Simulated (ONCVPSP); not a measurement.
# Gallium: generating and testing an ONCV potential

Do these settings give a usable potential? It is generated, then checked for transferability, scattering, ghosts and hardness.

The numbers are computed with ONCVPSP 4.0.1.1 (patched build) (PBE, scalar-relativistic, spin-unpolarised reference atom).

**1. Starting point**

The settings as typed:

```
element                 : gallium (Ga, Z = 31)
type                    : optimised norm-conserving Vanderbilt (ONCV)
frozen core             : [Ar] 3d10
valence charge          : 3
reference configuration : 4s2 4p1
partial waves           : 4s: rc 1.35 bohr, ncon 3, nbas 8, qcut 5.7 1/bohr, 2 projectors, debl 3.5 Ha; 4p: rc 2.45 bohr, ncon 4, nbas 9, qcut 3.4 1/bohr, 2 projectors, debl 1.6 Ha; d scattering state at 0.21 Ha: rc 2.10 bohr, ncon 3, nbas 7, qcut 4.2 1/bohr, 2 projectors, debl 2.6 Ha
local potential         : polynomial inside 1.00 bohr (lpopt 3, dvloc0 4 Ha)
core correction         : Teter function, fcfact 5.25, rcfact 1.5
```

The outer shells as boxes (Hund's rule for the drawing; the calculation is spin-unpolarised):

```
[Ar] core
3d [↑↓][↑↓][↑↓][↑↓][↑↓]
4s [↑↓]
4p [↑ ][  ][  ]
```

The nodes and maxima of the atom's own shells, from an earlier all-electron run, set the scale for the radii.

All-electron outer shells of the reference configuration (PBE, scalar-relativistic, ld1.x):

| shell | level (eV) | outermost node (bohr) | outermost maximum (bohr) |
| --- | --- | --- | --- |
| 3p | -98.86 | 0.24 | 0.56 |
| 3d | -19.15 | – | 0.53 |
| 4s | -8.95 | 0.81 | 1.90 |
| 4p | -2.58 | 0.87 | 2.53 |

**2. Generating the potential**

The input, Ga.dat:

```
# ATOM AND REFERENCE CONFIGURATION
# atsym  z   nc   nv     iexc    psfile
  Ga 31.00    6    2        4      upf
#
#   n    l    f
    1    0    2.00
    2    0    2.00
    2    1    6.00
    3    0    2.00
    3    1    6.00
    3    2   10.00
    4    0    2.00
    4    1    1.00
#
# PSEUDOPOTENTIAL AND OPTIMIZATION
# lmax
    2
#
#   l,   rc,      ep,       ncon, nbas, qcut
    0    1.35    0.00    3    8    5.70
    1    2.45    0.00    4    9    3.40
    2    2.10    0.21    3    7    4.20
#
# LOCAL POTENTIAL
# lloc, lpopt,  rc(5),   dvloc0
    4    3    1.00    4.00
#
# VANDERBILT-KLEINMAN-BYLANDER PROJECTORs
# l, nproj, debl
    0    2    3.50
    1    2    1.60
    2    2    2.60
#
# MODEL CORE CHARGE
# icmod, fcfact, rcfact
    3    5.25    1.50
#
# LOG DERIVATIVE ANALYSIS
# epsh1, epsh2, depsh
   -2.00    5.00    0.02
#
# OUTPUT GRID
# rlmax, drl
    6.00    0.01
#
# TEST CONFIGURATIONS
# ncnf
    4
# nvcnf
#   n    l    f
    2
    4    0    2.00
    4    1    0.00
#
    2
    4    0    1.00
    4    1    0.00
#
    2
    4    0    2.00
    4    1    0.50
#
    2
    4    0    1.00
    4    1    2.00
#
```

Launch:

```console
$ oncvpsp.x < Ga.dat > Ga.out
```

The output, Ga.out (without the consistency checks and plot data):

```text
ONCVPSP  (Optimized Norm-Conservinng Vanderbilt PSeudopotential)
scalar-relativistic version 4.0.1.1, modified

#   n    l    f        energy (Ha)
    1    0    2.00    -3.7594425E+02
    2    0    2.00    -4.6389588E+01
    2    1    6.00    -4.0381495E+01
    3    0    2.00    -5.4435284E+00
    3    1    6.00    -3.6330117E+00
    3    2   10.00    -7.0391502E-01
    4    0    2.00    -3.2885947E-01
    4    1    1.00    -9.4783800E-02

Reference configufation results
  iterations    31
  all-electron total energy (Ha)   -1.94393780D+03

Begin loop to  construct optimized pseudo wave functions
and semi-local pseudopoentials for all angular momenta

   Wellstate for l =  0  n =  6
     eigenvalue =   3.1711
     asymptotic potential =   3.6711
     half-point radius =  3.1336

Calculating optimized projector #   1

 for l=   0

    Fraction of norm inside rc  0.104277
    Optimizing pswf for qcut=   5.70 a_B^-1,  ecut=  16.26 Ha
    Residual kinetic energy error=  8.10D-04 Ha

    Energy error per electron        Cutoff
         Ha          eV             Ha
         0.01000     0.27211        4.53
         0.00100     0.02721       15.64
         0.00010     0.00272       83.38
         0.00001     0.00027      127.85

Calculating optimized projector #   2

 for l=   0

    Fraction of norm inside rc  0.084521
    Optimizing pswf for qcut=   5.70 a_B^-1,  ecut=  16.26 Ha
    Residual kinetic energy error=  4.61D-04 Ha

    Energy error per electron        Cutoff
         Ha          eV             Ha
         0.01000     0.27211       10.03
         0.00100     0.02721       13.86
         0.00010     0.00272      113.62
         0.00001     0.00027      174.68

   Wellstate for l =  1  n =  6
     eigenvalue =   1.5052
     asymptotic potential =   2.0052
     half-point radius =  4.9603

Calculating optimized projector #   1

 for l=   1

    Fraction of norm inside rc  0.296453
    Optimizing pswf for qcut=   3.41 a_B^-1,  ecut=   5.81 Ha
    Residual kinetic energy error=  6.53D-05 Ha

    Energy error per electron        Cutoff
         Ha          eV             Ha
         0.01000     0.27211        1.32
         0.00100     0.02721        2.26
         0.00010     0.00272        5.18
         0.00001     0.00027       29.39

Calculating optimized projector #   2

 for l=   1

    Fraction of norm inside rc  0.148876
    Optimizing pswf for qcut=   3.41 a_B^-1,  ecut=   5.81 Ha
    Residual kinetic energy error=  1.10D-03 Ha

    Energy error per electron        Cutoff
         Ha          eV             Ha
         0.01000     0.27211        3.06
         0.00100     0.02721        5.89
         0.00010     0.00272       18.35
         0.00001     0.00027       50.85

   Wellstate for l =  2  n =  4
     eigenvalue =   0.2100
     asymptotic potential =   0.7100
     half-point radius =  6.8818

   Wellstate for l =  2  n =  6
     eigenvalue =   2.8100
     asymptotic potential =   3.3100
     half-point radius =  4.0660

Calculating optimized projector #   1

 for l=   2

    Fraction of norm inside rc  0.046235
    Optimizing pswf for qcut=   4.20 a_B^-1,  ecut=   8.82 Ha
    Residual kinetic energy error=  1.14D-03 Ha

    Energy error per electron        Cutoff
         Ha          eV             Ha
         0.01000     0.27211        2.75
         0.00100     0.02721        9.35
         0.00010     0.00272       42.84
         0.00001     0.00027       87.36

Calculating optimized projector #   2

 for l=   2

    Fraction of norm inside rc  0.174738
    Optimizing pswf for qcut=   4.20 a_B^-1,  ecut=   8.82 Ha
    Residual kinetic energy error=  3.12D-01 Ha

    Energy error per electron        Cutoff
         Ha          eV             Ha
         0.01000     0.27211       58.37

Construct Vanderbilt / Kleinmman-Bylander projectors

B matrix Hermiticity error, ll=   0
   1   2   -1.7752E-04

  Orthonormal projector coefficients -1.1706E+01  3.7746E+00

B matrix Hermiticity error, ll=   1
   1   2   -4.9930E-05

  Orthonormal projector coefficients  3.7457E+00  4.5372E-01

B matrix Hermiticity error, ll=   2
   1   2   -6.3295E-05

  Orthonormal projector coefficients  6.4650E+01  1.1436E+00

Model core correction analysis
  based on d2Exc/dn_idn_j

d2excae - all-electron derivatives

   -3.252014D-02   -2.437352D-02
   -2.437046D-02   -2.832252D-02

d2excps - pseudofunction derivatives with no core correction

   -4.418170D-02   -2.833833D-02
   -2.833901D-02   -3.011416D-02

rms 2nd derivative error    6.532060E-03

rmatch, rhocmatch    1.7270    0.4099

Teter function model core charge with specified parameters

d2excps - pseudofunction derivatives with core correction

   -2.892252D-02   -2.179328D-02
   -2.179333D-02   -2.607661D-02

rms 2nd derivative error    2.796701E-03

Pseudoatom total energy   -2.174260

Diagnostic tests using Vanderbilt-Kleinman-Bylander pseudopotentials
  1 or more projectors used as specified by nproj input data

   l    rcore       rmatch      e in        delta e   norm test  slope test

   0   1.3513933   1.3924246  -0.3288595  -0.0000508   0.9999086   1.0001990
run_diag: lschvkbbe ERROR   2   1   0  60  3.17114053E+00  2.80402647E+00
   0   1.3513933   1.3924246   3.1711405  -0.3671141   0.1680826   0.2187338

   1   2.4579885   2.5326184  -0.0947838  -0.0000000   1.0000114   0.9997280
   1   2.4579885   2.5326184   1.5052162   0.0000058   1.0001437   1.0001437

   2   2.1039351   2.1678152   0.2100000  -0.0007759   0.9991157   0.9991157
   2   2.1039351   2.1678152   2.8100000   0.0004749   1.0017768   1.0017768

 Testing for bound ghosts
   n   l    E NL Schr. Eq   E Basis Diag.   E Cutoff

       0                       -9.420502    189.03  WARNING - GHOST(-)
   1   0       -0.328910       -0.269261    189.03

   2   1       -0.094784       -0.086462     65.12

 Testing for highly-localized positive-energy ghosts
       l    <radius>/rc     E Basis Diag.   E Cutoff

       2        0.729321       24.030235     57.44  WARNING - GHOST(+)

       2        0.778293       90.301469     57.44  WARNING - GHOST(+)

Test configuration 0

   n   l     f        eae           eps        diff
   1   0  2.0000 -375.94425129
   2   0  2.0000  -46.38958798
   2   1  6.0000  -40.38149478
   3   0  2.0000   -5.44352838
   3   1  6.0000   -3.63301169
   3   2 10.0000   -0.70391502
   4   0  2.0000   -0.32885947   -0.32891023   -5.08D-05
   4   1  1.0000   -0.09478380   -0.09478384   -3.91D-08

    Total energies and differences
      AE_ref= -1.94393780D+03  AE_tst= -1.94393780D+03  dif=  0.00D+00
      PS_ref= -2.17426028D+00  PS_tst= -2.17426028D+00  dif= -1.33D-15
      PSP excitation error=  1.33D-15

Test configuration 1

   n   l     f        eae           eps        diff
   1   0  2.0000 -376.25088414
   2   0  2.0000  -46.69347132
   2   1  6.0000  -40.68571976
   3   0  2.0000   -5.74784119
   3   1  6.0000   -3.93746457
   3   2 10.0000   -1.00775638
   4   0  2.0000   -0.60019325   -0.60539623   -5.20D-03

    Total energies and differences
      AE_ref= -1.94393780D+03  AE_tst= -1.94372876D+03  dif=  2.09D-01
      PS_ref= -2.17426028D+00  PS_tst= -1.96344475D+00  dif=  2.11D-01
      PSP excitation error= -1.78D-03

Test configuration 2

   n   l     f        eae           eps        diff
   1   0  2.0000 -376.70002363
   2   0  2.0000  -47.13262576
   2   1  6.0000  -41.12570041
   3   0  2.0000   -6.19075951
   3   1  6.0000   -4.38038008
   3   2 10.0000   -1.44638641
   4   0  1.0000   -0.95804225   -0.97688951   -1.88D-02

    Total energies and differences
      AE_ref= -1.94393780D+03  AE_tst= -1.94295231D+03  dif=  9.85D-01
      PS_ref= -2.17426028D+00  PS_tst= -1.17527904D+00  dif=  9.99D-01
      PSP excitation error= -1.35D-02

Test configuration 3

   n   l     f        eae           eps        diff
   1   0  2.0000 -376.08603799
   2   0  2.0000  -46.53045542
   2   1  6.0000  -40.52248217
   3   0  2.0000   -5.58454472
   3   1  6.0000   -3.77408849
   3   2 10.0000   -0.84483076
   4   0  2.0000   -0.45671221   -0.45837440   -1.66D-03
   4   1  0.5000   -0.20660640   -0.20803650   -1.43D-03

    Total energies and differences
      AE_ref= -1.94393780D+03  AE_tst= -1.94386319D+03  dif=  7.46D-02
      PS_ref= -2.17426028D+00  PS_tst= -2.09935343D+00  dif=  7.49D-02
      PSP excitation error= -2.95D-04

Test configuration 4

   n   l     f        eae           eps        diff
   1   0  2.0000 -376.01587995
   2   0  2.0000  -46.45782207
   2   1  6.0000  -40.44985786
   3   0  2.0000   -5.51466706
   3   1  6.0000   -3.70410928
   3   2 10.0000   -0.77302955
   4   0  1.0000   -0.36910737   -0.37071843   -1.61D-03
   4   1  2.0000   -0.12305940   -0.12335355   -2.94D-04

    Total energies and differences
      AE_ref= -1.94393780D+03  AE_tst= -1.94369754D+03  dif=  2.40D-01
      PS_ref= -2.17426028D+00  PS_tst= -1.93326009D+00  dif=  2.41D-01
      PSP excitation error= -7.38D-04
```

Wall time 5.5 s (1 thread of Neoverse-N1, shared host).

All-electron and pseudo partial waves u(r) = r·R(r), from the program's wave files:

```
r (bohr)    4p AE   4p PS    4s AE   4s PS
   0.123   0.1212  0.0035   0.1768  0.0288
   0.245  -0.0160  0.0141   0.0349  0.0566
   0.368  -0.1606  0.0317  -0.2291  0.0869
   0.490  -0.2066  0.0558  -0.3147  0.1208
   0.613  -0.1739  0.0859  -0.2447  0.1597
   0.735  -0.0994  0.1204  -0.0975  0.2076
   0.858  -0.0081  0.1590   0.0727  0.2679
   0.980   0.0839  0.2005   0.2331  0.3353
   1.103   0.1707  0.2446   0.3725  0.4090
   1.225   0.2478  0.2893   0.4843  0.4899
   1.348   0.3153  0.3335   0.5709  0.5710
   1.470   0.3722  0.3753   0.6333  0.6333
   1.593   0.4202  0.4146   0.6757  0.6757
   1.715   0.4592  0.4505   0.7007  0.7007
   1.838   0.4908  0.4828   0.7118  0.7118
   1.960   0.5152  0.5100   0.7115  0.7115
   2.083   0.5337  0.5314   0.7022  0.7021
   2.205   0.5467  0.5461   0.6859  0.6859
   2.328   0.5551  0.5551   0.6642  0.6641
   2.450   0.5594  0.5594   0.6387  0.6387
   2.573   0.5601  0.5601   0.6103  0.6102
   2.695   0.5578  0.5578   0.5803  0.5803
   2.818   0.5530  0.5530   0.5491  0.5490
   2.940   0.5460  0.5460   0.5178  0.5177
   3.063   0.5372  0.5372   0.4863  0.4863
   3.185   0.5270  0.5270   0.4556  0.4556
```

Densities times 4π (e/bohr³); a dash where the program caps the true core:

```
r (bohr)  pseudo valence  true core  model core
   0.123          0.1108          –       2.137
   0.368          0.1188          –       2.019
   0.613          0.1553          –       1.801
   0.858          0.2294          –       1.516
   1.103          0.3242          –       1.201
   1.348          0.4201      1.972      0.8924
   1.593          0.4276     0.6967        0.62
   1.838          0.3689     0.2692      0.4004
   2.083          0.2923     0.1113      0.2385
   2.328          0.2196    0.04821      0.1296
   2.573          0.1599    0.02159     0.06324
   2.818          0.1144   0.009897     0.02703
   3.063         0.08117   0.004621    0.009694
```

**3. The configuration tests of the same run**

The tests as a table, with energies relative to 4s2 4p1.

| valence configuration | charge | ΔE all-electron (eV) | error AE − PS (meV) |
| --- | --- | --- | --- |
| 4s2 4p0 | +1 | 5.688 | -48 |
| 4s1 4p0 | +2 | 26.816 | -367 |
| 4s2 4p0.5 | +0.5 | 2.030 | -8.0 |
| 4s1 4p2 | 0 | 6.538 | -20 |

**4. Scattering by logarithmic derivatives**

Taken from the files of the generation run. The phase is arctan(r·R′/R) of the radial function R, unwrapped, with energies in Ha. A pole is an energy at which the radial function vanishes at the test radius. The pseudo phase is shifted by a multiple of π to meet the all-electron one at the reference energy. Levels narrower than the energy grid can be missing from the poles. The last column is the largest difference on the grid between −0.5 and +0.5 Ha.

| channel | radius (bohr) | reference (Ha) | poles AE | poles PS | window around the reference with phases within 0.05 rad (Ha) | largest difference near zero (rad) |
| --- | --- | --- | --- | --- | --- | --- |
| s | 1.37 | -0.33 | none | none | the whole range | 0.002 |
| p | 2.49 | -0.09 | 0.92 | 0.92, 4.20 | below 2.4 | 0.000 |
| d | 2.13 | 0.21 | -0.65, 2.87 | 2.87 | -0.3 to 0.5 | 0.076 |

Phases (rad) along the scan:

```
E (Ha)    d AE    d PS    s AE    s PS
 -1.98   1.270  -1.791   1.034   1.027
 -1.62   1.224  -1.814   0.951   0.947
 -1.26   1.142  -1.845   0.842   0.839
 -0.90   0.801  -1.889   0.693   0.691
 -0.54  -1.779  -1.957   0.485   0.485
 -0.18  -2.043  -2.076   0.207   0.207
  0.18  -2.325  -2.326  -0.125  -0.126
  0.54  -2.906  -2.953  -0.452  -0.454
  0.90  -3.749  -3.855  -0.717  -0.719
  1.26  -4.221  -4.287  -0.913  -0.914
  1.62  -4.435  -4.471  -1.054  -1.055
  1.98  -4.553  -4.570  -1.156  -1.157
  2.34  -4.629  -4.636  -1.234  -1.234
  2.70  -4.688  -4.688  -1.294  -1.294
  3.06  -4.739  -4.742  -1.342  -1.342
  3.42  -4.790  -4.821  -1.381  -1.381
  3.78  -4.849  -5.056  -1.414  -1.414
  4.14  -4.933  -7.155  -1.442  -1.442
  4.50  -5.083  -7.648  -1.467  -1.468
  4.86  -5.474  -7.741  -1.488  -1.490
```

**5. Plane-wave cutoff and ghosts**

From the same output: the cutoffs (Ha) at which the residual kinetic energy of the hardest occupied pseudo-wave falls to 1 and 0.1 mHa per electron are 16 Ha and 83 Ha.

The program's own ghost test: GHOST(-) flagged for s at -256.3 eV; GHOST(+) flagged for d at 653.9 eV, d at 2457.2 eV.

Cutoff (Ha) at which the first wave of each channel reaches a given error (Ha per electron):

```
  error      s     p     d
1.0e-02    4.5   1.3   2.7
3.2e-03   10.6   1.7   6.6
1.0e-03   15.6   2.3   9.4
3.2e-04   41.7   2.9  27.7
1.0e-04   83.4   5.2  42.8
3.2e-05  115.3  10.2  59.3
1.0e-05  127.9  29.4  87.4
```

**6. What came out**

```
                                                quantity                                                  value
  cutoffs for 1 and 0.1 mHa per electron, occupied waves                                        16 Ha and 83 Ha
                                            bound ghosts                                        s at -256.34 eV
                                          GHOST(+) flags  d at 654 eV (1 near or above the test basis's cutoff)
                            largest test error (AE − PS)                                  -367 meV, for 4s1 4p0
largest phase difference near zero energy, channels read                                              0.076 rad
 rms error of d²Exc/dn², without and with the model core                                      6.53 and 2.80 mHa
```

In words: A bound ghost (s) makes it unfit for use: electrons can fall into a state that the atom doesn't have. The worst unpolarised test, 4s1 4p0, is off by 367 meV on 26.8 eV; by total energies transferability rates as poor. The potential is soft on the atom at that tolerance: the looser tolerance needs 16 Ha. The tighter tolerance needs 83 Ha, and converged work needs a cutoff nearer that. At the looser tolerance the 4s wave is the slowest; 4p needs 2 Ha. Near zero energy the largest phase difference among the channels read is 0.08 rad, in the d channel. The program also flags highly localised states, GHOST(+) (d). All of this concerns the isolated atom, not yet a solid.
